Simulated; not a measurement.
A first try at an active-space calculation of AlH₅Se, SMILES [AlH3-][SeH2+], using the program's Python interface.

`cas_alh5se.py`:
```python
from dataclasses import dataclass

import dft as az


@dataclass(frozen=True)
class RunConfig:
    basis: str = 'def2-SVP'
    net_charge: float = 0.5


settings = RunConfig()


def main() -> None:
    geometry_ang = [
        ('Al', (-0.4861, -0.5687, -0.4375)),
        ('Se', (1.0019, 0.1753, 1.254)),
        ('H', (-0.482, -2.1074, -0.6378)),
        ('H', (-1.9443, -0.1013, -0.0296)),
        ('H', (-0.1564, 0.179, -1.8472)),
        ('H', (1.8881, 0.8736, 0.1955)),
        ('H', (0.24, 1.4816, 1.4569)),
    ]
    alh5se = az.Crystal.molecule()
    for symbol, xyz in geometry_ang:
        alh5se = alh5se.atom(symbol, xyz)

    calculation = (
        alh5se.calculation()
        .basis(gaussian=settings.basis)
        .charge(settings.net_charge)
        .correlation(active_electrons=6, active_orbitals=7)
    )
    for method in [None]:
        report = (calculation if method is None else calculation.correlation(method)).run(threads=1, backend='cpu').report
        space = report['configurations']
        state = space['states'][0]
        print(method or 'casscf', f'total {report["free_energy_ev"] / 27.211386246:.6f} Ha, active-space state {state["energy"]["hartree"]:.6f} Ha, mean field {report["reference_energy_ev"] / 27.211386246:.6f} Ha')
        print('  determinants', state['n_determinants'], ' natural occupations', [round(n, 3) for n in space['natural_occupations']])


if __name__ == '__main__':
    main()
```

Running `python cas_alh5se.py` prints:
```text
Traceback (most recent call last):
  File "cas_alh5se.py", line 44, in <module>
    main()
    ~~~~^^
  File "cas_alh5se.py", line 36, in main
    report = (calculation if method is None else calculation.correlation(method)).run(threads=1, backend='cpu').report
             ~~~~~~~~~~~~~~~~~~~~~~~~~~~~~~~~~~~~~~~~~~~~~~~~~~~~~~~~~~~~~~~~~~~~~~~~^^^^^^^^^^^^^^^^^^^^^^^^^^
  ...
dft.RefusalError: invalid value for `total_charge`: a molecule in open space takes a whole number
```
(Library frames cut from the traceback.)

Why does it end like this?

The fault: a molecule's charge must be whole. The change:

```diff
--- before
+++ after
@@ -8,3 +8,2 @@
     basis: str = 'def2-SVP'
-    net_charge: float = 0.5
 
@@ -31,3 +30,2 @@
         .basis(gaussian=settings.basis)
-        .charge(settings.net_charge)
         .correlation(active_electrons=6, active_orbitals=7)
```

With that change:

```console
$ python cas_alh5se.py
casscf total -2644.297713 Ha, active-space state -2644.297713 Ha, mean field -2644.239884 Ha
  determinants 1225  natural occupations [1.978, 1.963, 1.958, 0.042, 0.03, 0.021, 0.006]
```

Reading the output:
- Total energies depend on the basis set; only differences at equal settings carry meaning.
- The geometry is a force-field or estimated start, not a minimum of this method, and the basis set is short of its limit. The active space starts as a window about the frontier orbitals and is then optimised, not chosen by chemistry.
- Timing: 8.7 s on 1 thread of Arm Neoverse V2 (shared host), peak memory 0.26 GiB.
